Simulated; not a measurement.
# ScGa2: the cost of one run

Program: an electronic-structure code. Level of theory: DFT PBE, scalar-relativistic, plane waves, PAW. These are calculated values, not measurements.

**1. The starting structure**

Symmetry: P4/mmm, No. 123, tetragonal system. Conventional cell: a = 4.324 Å, b = 4.324 Å, c = 3.163 Å, α = 90.00°, β = 90.00°, γ = 90.00°. Sc (site symmetry 4/mmm) has 4 Ga at 2.16 Å as nearest neighbours. Ga (site symmetry mmm) is surrounded by 2 Sc at 2.16 Å.

As a file:

```
CELL_PARAMETERS angstrom
4.32371 0.00000 0.00000
0.00000 4.32371 0.00000
0.00000 0.00000 3.16325
ATOMIC_POSITIONS crystal
Sc 0.50000 0.50000 0.50000
Ga 0.00000 0.50000 0.50000
Ga 0.50000 0.00000 0.50000
```

The cell is invented: random cell by space group and Wyckoff sites (P4/mmm, No. 123). Its size is a rough estimate.

**2. The guess as it stands, on a coarse mesh**

File input.yaml:

```yaml
crystal:
  lattice:
    - [4.32370684, 0.0, 0.0]
    - [0.0, 4.32370684, 0.0]
    - [0.0, 0.0, 3.1632473]
  atoms:
    - { symbol: Sc, position: [0.5, 0.5, 0.5] }
    - { symbol: Ga, position: [0.0, 0.5, 0.5] }
    - { symbol: Ga, position: [0.5, 0.0, 0.5] }
basis:
  ecutwfc: 420
kpoints:
  mp_grid: { grid: [4, 4, 6] }
hamiltonian:
  xc: pbe
scf:
  occupations: { method: gaussian, width: 0.1 }
  lower_state_search: "off"
output:
  forces: true
  stress: true
  eigenvalues: true
```

Started as:

```
$ dft run input.yaml --threads 1 --pin off --max-ram 2560MiB --backend cpu --events-out ev --progress --plain --runs-dir out
```

What time and memory should one allow on 1 thread of Intel Xeon at 2.70GHz, shared host?

About 2.3 s, with a peak of 0.36 GiB.
